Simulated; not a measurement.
# A two-dimensional sheet of MoSe₂ of the 1T type: thickness against lattice constant

A grid of calculations on a two-dimensional sheet of MoSe₂ of the 1T type (3 atoms in the cell), to see where the energy is lowest and how it rises around there.

Method: DFT PBE+D3(BJ), scalar-relativistic, plane waves, PAW.

19 further runs of the same task are left out: 19 set aside as unsound or not needed. Runs told in other sessions of the task aren't counted.

## Step 1: The system as given

The structure is trigonal, space group P-3m1 (No. 164). The conventional cell has a = 3.234 Å, b = 3.234 Å, c = 32.000 Å, α = 90.00°, β = 90.00°, γ = 120.00°. Around Mo (site symmetry -3m) lie 6 Se at 2.55 Å. Around Se (site symmetry 3m) lie 3 Mo at 2.55 Å.

As a file:

```cif
data_structure
_symmetry_space_group_name_H-M 'P 1'
_symmetry_Int_Tables_number 1
_cell_length_a 3.2340
_cell_length_b 3.2340
_cell_length_c 32.0000
_cell_angle_alpha 90.000
_cell_angle_beta 90.000
_cell_angle_gamma 120.000
_cell_volume 289.84
loop_
_atom_site_label
_atom_site_type_symbol
_atom_site_fract_x
_atom_site_fract_y
_atom_site_fract_z
_atom_site_occupancy
Mo1 Mo 0.00000 0.00000 0.50000 1
Se1 Se 0.33333 0.66667 0.55425 1
Se2 Se 0.66667 0.33333 0.44575 1
```

This sheet was relaxed beforehand with the same method; its gap on the mesh is none (metal).

## Step 2: The grid

Atoms count from 1 in the order of the input.

The lattice constant and the thickness of a sheet are varied, nothing relaxed.

- lattice constant a of the sheet (both vectors scaled alike): 7 values from 3.072 to 3.396 Å
- thickness: height of Se2 above Se3, all heights scaled alike: 7 values from 3.246 to 3.698 Å

Nothing else is relaxed. Points are written as (first, second).

Below, 8 of the grid's runs; all are launched alike.

## Step 3: Grid point (3.288 Å, 3.397 Å)

The sheet is isolated along c: the input cuts the Coulomb interaction between periodic copies.

Input file input.yaml:

```yaml
crystal:
  lattice:
    - [3.288, 0.0, 0.0]
    - [-1.644, 2.8474915277, 0.0]
    - [0.0, 0.0, 32.0]
  atoms:
    - { symbol: Mo, position: [0.0, 0.0, 0.5] }
    - { symbol: Se, position: [0.3333333333, 0.6666666667, 0.553078125] }
    - { symbol: Se, position: [0.6666666667, 0.3333333333, 0.446921875] }
  periodic: [true, true, false]
basis:
  ecutwfc: 420
kpoints:
  mp_grid: { grid: [15, 15, 1] }
hamiltonian:
  xc: pbe
  pseudopotentials: { kind: paw, paw: { folder: soft_1 } }
  dispersion: d3bj
scf:
  occupations: { method: gaussian, width: 0.1 }
output:
  forces: true
  stress: true
  eigenvalues: true
```

Launch:

```console
> dft run input.yaml --threads 2 --pin off --max-ram 6144MiB --backend cpu --events-out ev --progress --plain --runs-dir out
```

The program printed, cut to the lines that bear on the results:

```text
Warning: RAYON_NUM_THREADS=2 ignored (pool sized by the plan → 2); use --threads N
[...]
Pseudopotentials: kind: paw
Pseudopotential: Mo, paw, valence charge 14, recommended cutoff 420 eV (normal), <dir>
Pseudopotential: Se, paw, valence charge 16, recommended cutoff 420 eV (normal), <dir>
Functional definition: PBE
[...]
Crystal: 3 atoms, lattice volume = 299.602 Å³
Basis set: ecut = 420 eV, 5951 PW (Γ), exchange–correlation on 48×48×432 points (8 copies of the dense FFT grid, shifted against one another)
Bands: 28, of which v1, the nominal top of the filled ones, is band 23 counted from 1 (22 counted from 0)
Symmetry: 12 space group operations
Space group: P-3m1 (ITA 164), of the structure as read, at distance tolerance 6.7e-5 Å
k-points: 27 of 225
[...]
SCF iter   1: F=—  HF=-15897.633015 eV  |F-HF|=—  |Δ(HF+E_count)|=         —  Δρ=3.23e-2  dr2=5.02e0  ethr=3.10e-3  ⟨swp⟩=13.5  Hψ=5049  notcnv=0
[...]
SCF iter   8: F=-15896.602876 eV  HF=-15896.602876 eV  |F-HF|=4.52e-8  |Δ(HF+E_count)|=   4.55e-7  Δρ=2.73e-6  dr2=2.01e-8  ethr=2.17e-10  ⟨swp⟩=16.4  Hψ=4896  notcnv=0
[...]
SCF converged after 8 iterations
Free energy (F): -15896.602876 eV
[...]
E sigma→0 (E₀):  -15896.598848 eV
Entropy (-TS):   -0.008055 eV (-2.685 meV/atom)
Fermi energy:    -4.520906 eV
[...]
--- Forces (eV/Å), atoms counted from 1 ---
  atom   1  Mo     0.00000000     0.00000000     0.00000000
  atom   2  Se     0.00000000    -0.00000000     0.17824011
  atom   3  Se    -0.00000000     0.00000000    -0.17824011
[...]
--- 2D stress c σ (N/m, compression-positive) ---
       -1.166995      -0.000000      -0.000000
        0.000000      -1.166995       0.000000
        0.000000       0.000000       0.000000
  P = ½ c Tr σ = -1.1670 N/m
--- Band table (eV; the first three rows and the last of 27) ---
[...]
  ° read free of the cell's end (the report's vacuum.weakly_bound_levels)
```

Wall time 5 s (2 threads of Intel Xeon 6975P-C (Granite Rapids), shared host); peak memory 0.65 GiB.

This gives work function 4.52 eV.

## Step 4: Grid point (3.126 Å, 3.246 Å)

Input file input.yaml:

```yaml
crystal:
  lattice:
    - [3.126, 0.0, 0.0]
    - [-1.563, 2.7071954122, 0.0]
    - [0.0, 0.0, 32.0]
  atoms:
    - { symbol: Mo, position: [0.0, 0.0, 0.5] }
    - { symbol: Se, position: [0.3333333333, 0.6666666667, 0.55071875] }
    - { symbol: Se, position: [0.6666666667, 0.3333333333, 0.44928125] }
  periodic: [true, true, false]
basis:
  ecutwfc: 420
kpoints:
  mp_grid: { grid: [15, 15, 1] }
hamiltonian:
  xc: pbe
  pseudopotentials: { kind: paw, paw: { folder: soft_1 } }
  dispersion: d3bj
scf:
  occupations: { method: gaussian, width: 0.1 }
output:
  forces: true
  stress: true
  eigenvalues: true
```

Launch:

```console
> dft run input.yaml --threads 2 --pin off --max-ram 6144MiB --backend cpu --events-out ev --progress --plain --runs-dir out
```

The program printed, cut to the lines that bear on the results:

```text
[...]
SCF converged after 8 iterations
Free energy (F): -15896.103456 eV
[...]
E sigma→0 (E₀):  -15896.101150 eV
Entropy (-TS):   -0.004612 eV (-1.537 meV/atom)
Fermi energy:    -4.408833 eV
[...]
--- Forces (eV/Å), atoms counted from 1 ---
  atom   1  Mo     0.00000000     0.00000000     0.00000000
  atom   2  Se     0.00000000    -0.00000000     2.91645083
  atom   3  Se    -0.00000000     0.00000000    -2.91645083
[...]
--- 2D stress c σ (N/m, compression-positive) ---
       12.642884       0.000000       0.000000
        0.000000      12.642884       0.000000
        0.000000       0.000000       0.000000
  P = ½ c Tr σ = 12.6429 N/m
--- Band table (eV; the first three rows and the last of 27) ---
[...]
  ° read free of the cell's end (the report's vacuum.weakly_bound_levels)
```

Run time: 4.7 s. Hardware: 2 threads of Intel Xeon 6975P-C (Granite Rapids), shared host; peak memory 0.64 GiB.

This gives work function 4.41 eV.

## Step 5: Grid point (3.180 Å, 3.322 Å)

Input file input.yaml:

```yaml
crystal:
  lattice:
    - [3.18, 0.0, 0.0]
    - [-1.59, 2.753960784, 0.0]
    - [0.0, 0.0, 32.0]
  atoms:
    - { symbol: Mo, position: [0.0, 0.0, 0.5] }
    - { symbol: Se, position: [0.3333333333, 0.6666666667, 0.55190625] }
    - { symbol: Se, position: [0.6666666667, 0.3333333333, 0.44809375] }
  periodic: [true, true, false]
basis:
  ecutwfc: 420
kpoints:
  mp_grid: { grid: [15, 15, 1] }
hamiltonian:
  xc: pbe
  pseudopotentials: { kind: paw, paw: { folder: soft_1 } }
  dispersion: d3bj
scf:
  occupations: { method: gaussian, width: 0.1 }
output:
  forces: true
  stress: true
  eigenvalues: true
```

Launch:

```console
> dft run input.yaml --threads 2 --pin off --max-ram 6144MiB --backend cpu --events-out ev --progress --plain --runs-dir out
```

The program printed, cut to the lines that bear on the results:

```text
Warning: RAYON_NUM_THREADS=2 ignored (pool sized by the plan → 2); use --threads N
[...]
[... 4 set-up lines as earlier in the session ...]
[...]
Crystal: 3 atoms, lattice volume = 280.243 Å³
Basis set: ecut = 420 eV, 5519 PW (Γ), exchange–correlation on 48×48×432 points (8 copies of the dense FFT grid, shifted against one another)
Bands: 28, of which v1, the nominal top of the filled ones, is band 23 counted from 1 (22 counted from 0)
[... 1 set-up line as earlier in the session ...]
Space group: P-3m1 (ITA 164), of the structure as read, at distance tolerance 6.5e-5 Å
k-points: 27 of 225
[...]
SCF iter   1: F=—  HF=-15897.276672 eV  |F-HF|=—  |Δ(HF+E_count)|=         —  Δρ=2.94e-2  dr2=3.33e0  ethr=3.10e-3  ⟨swp⟩=14.7  Hψ=5500  notcnv=0
[...]
SCF iter   8: F=-15896.448032 eV  HF=-15896.448032 eV  |F-HF|=3.86e-9  |Δ(HF+E_count)|=   1.72e-7  Δρ=2.32e-6  dr2=3.16e-8  ethr=2.17e-10  ⟨swp⟩=16.8  Hψ=4730  notcnv=0
[...]
SCF converged after 8 iterations
Free energy (F): -15896.448032 eV
[...]
E sigma→0 (E₀):  -15896.445337 eV
Entropy (-TS):   -0.005390 eV (-1.797 meV/atom)
Fermi energy:    -4.453289 eV
[...]
--- Forces (eV/Å), atoms counted from 1 ---
  atom   1  Mo     0.00000000     0.00000000     0.00000000
  atom   2  Se     0.00000000     0.00000000     1.62860487
  atom   3  Se    -0.00000000    -0.00000000    -1.62860487
[...]
--- 2D stress c σ (N/m, compression-positive) ---
        6.428210       0.000000       0.000000
        0.000000       6.428210       0.000000
        0.000000       0.000000       0.000000
  P = ½ c Tr σ = 6.4282 N/m
--- Band table (eV; the first three rows and the last of 27) ---
[...]
  ° read free of the cell's end (the report's vacuum.weakly_bound_levels)
```

Wall time 5 s (2 threads of Intel Xeon 6975P-C (Granite Rapids), shared host); peak memory 0.65 GiB.

Read from this run: work function 4.45 eV.

## Step 6: The run at (3.342 Å, 3.246 Å)

Input file input.yaml:

```yaml
crystal:
  lattice:
    - [3.342, 0.0, 0.0]
    - [-1.671, 2.8942568995, 0.0]
    - [0.0, 0.0, 32.0]
  atoms:
    - { symbol: Mo, position: [0.0, 0.0, 0.5] }
    - { symbol: Se, position: [0.3333333333, 0.6666666667, 0.55071875] }
    - { symbol: Se, position: [0.6666666667, 0.3333333333, 0.44928125] }
  periodic: [true, true, false]
basis:
  ecutwfc: 420
kpoints:
  mp_grid: { grid: [15, 15, 1] }
hamiltonian:
  xc: pbe
  pseudopotentials: { kind: paw, paw: { folder: soft_1 } }
  dispersion: d3bj
scf:
  occupations: { method: gaussian, width: 0.1 }
output:
  forces: true
  stress: true
  eigenvalues: true
```

Launch:

```console
> dft run input.yaml --threads 2 --pin off --max-ram 6144MiB --backend cpu --events-out ev --progress --plain --runs-dir out
```

The program printed, cut to the lines that bear on the results:

```text
[...]
SCF converged after 9 iterations
Free energy (F): -15896.508386 eV
[...]
E sigma→0 (E₀):  -15896.504317 eV
Entropy (-TS):   -0.008138 eV (-2.713 meV/atom)
Fermi energy:    -4.486618 eV
[...]
--- Forces (eV/Å), atoms counted from 1 ---
  atom   1  Mo     0.00000000    -0.00000000     0.00000000
  atom   2  Se     0.00000000     0.00000000     0.85012153
  atom   3  Se     0.00000000    -0.00000000    -0.85012153
[...]
--- 2D stress c σ (N/m, compression-positive) ---
       -0.359812       0.000000       0.000000
        0.000000      -0.359812       0.000000
        0.000000       0.000000       0.000000
  P = ½ c Tr σ = -0.3598 N/m
--- Band table (eV; the first three rows and the last of 27) ---
[...]
  ° read free of the cell's end (the report's vacuum.weakly_bound_levels)
```

Wall time 4.9 s (2 threads of Intel Xeon 6975P-C (Granite Rapids), shared host); peak memory 0.67 GiB.

Read from this run: work function 4.49 eV.

## Step 7: Point (3.180 Å, 3.622 Å)

Input file input.yaml:

```yaml
crystal:
  lattice:
    - [3.18, 0.0, 0.0]
    - [-1.59, 2.753960784, 0.0]
    - [0.0, 0.0, 32.0]
  atoms:
    - { symbol: Mo, position: [0.0, 0.0, 0.5] }
    - { symbol: Se, position: [0.3333333333, 0.6666666667, 0.55659375] }
    - { symbol: Se, position: [0.6666666667, 0.3333333333, 0.44340625] }
  periodic: [true, true, false]
basis:
  ecutwfc: 420
kpoints:
  mp_grid: { grid: [15, 15, 1] }
hamiltonian:
  xc: pbe
  pseudopotentials: { kind: paw, paw: { folder: soft_1 } }
  dispersion: d3bj
scf:
  occupations: { method: gaussian, width: 0.1 }
output:
  forces: true
  stress: true
  eigenvalues: true
```

Launch:

```console
> dft run input.yaml --threads 2 --pin off --max-ram 6144MiB --backend cpu --events-out ev --progress --plain --runs-dir out
```

The program printed, cut to the lines that bear on the results:

```text
Warning: RAYON_NUM_THREADS=2 ignored (pool sized by the plan → 2); use --threads N
[...]
[... 4 set-up lines as earlier in the session ...]
[...]
Crystal: 3 atoms, lattice volume = 280.243 Å³
Basis set: ecut = 420 eV, 5519 PW (Γ), exchange–correlation on 48×48×432 points (8 copies of the dense FFT grid, shifted against one another)
Bands: 28, of which v1, the nominal top of the filled ones, is band 23 counted from 1 (22 counted from 0)
[... 2 set-up lines as earlier in the session ...]
k-points: 27 of 225
[...]
SCF iter   1: F=—  HF=-15897.531396 eV  |F-HF|=—  |Δ(HF+E_count)|=         —  Δρ=3.16e-2  dr2=4.35e0  ethr=3.10e-3  ⟨swp⟩=14.3  Hψ=5361  notcnv=0
[...]
SCF iter   8: F=-15896.565141 eV  HF=-15896.565141 eV  |F-HF|=3.12e-8  |Δ(HF+E_count)|=   9.57e-8  Δρ=5.16e-6  dr2=8.91e-8  ethr=2.17e-10  ⟨swp⟩=14.4  Hψ=5696  notcnv=0
[...]
SCF converged after 8 iterations
Free energy (F): -15896.565141 eV
[...]
E sigma→0 (E₀):  -15896.563446 eV
Entropy (-TS):   -0.003391 eV (-1.130 meV/atom)
Fermi energy:    -4.625697 eV
[...]
--- Forces (eV/Å), atoms counted from 1 ---
  atom   1  Mo     0.00000000     0.00000000     0.00000000
  atom   2  Se    -0.00000000     0.00000000    -0.71768085
  atom   3  Se     0.00000000    -0.00000000     0.71768085
[...]
--- 2D stress c σ (N/m, compression-positive) ---
        0.346432       0.000000       0.000000
        0.000000       0.346432       0.000000
        0.000000       0.000000       0.000000
  P = ½ c Tr σ = 0.3464 N/m
--- Band table (eV; the first three rows and the last of 27) ---
[...]
  ° read free of the cell's end (the report's vacuum.weakly_bound_levels)
```

Run time: 4.3 s. Hardware: 2 threads of Intel Xeon 6975P-C (Granite Rapids), shared host; peak memory 0.65 GiB.

From the log: work function 4.63 eV.

(Part 1 of 2 ends here.)
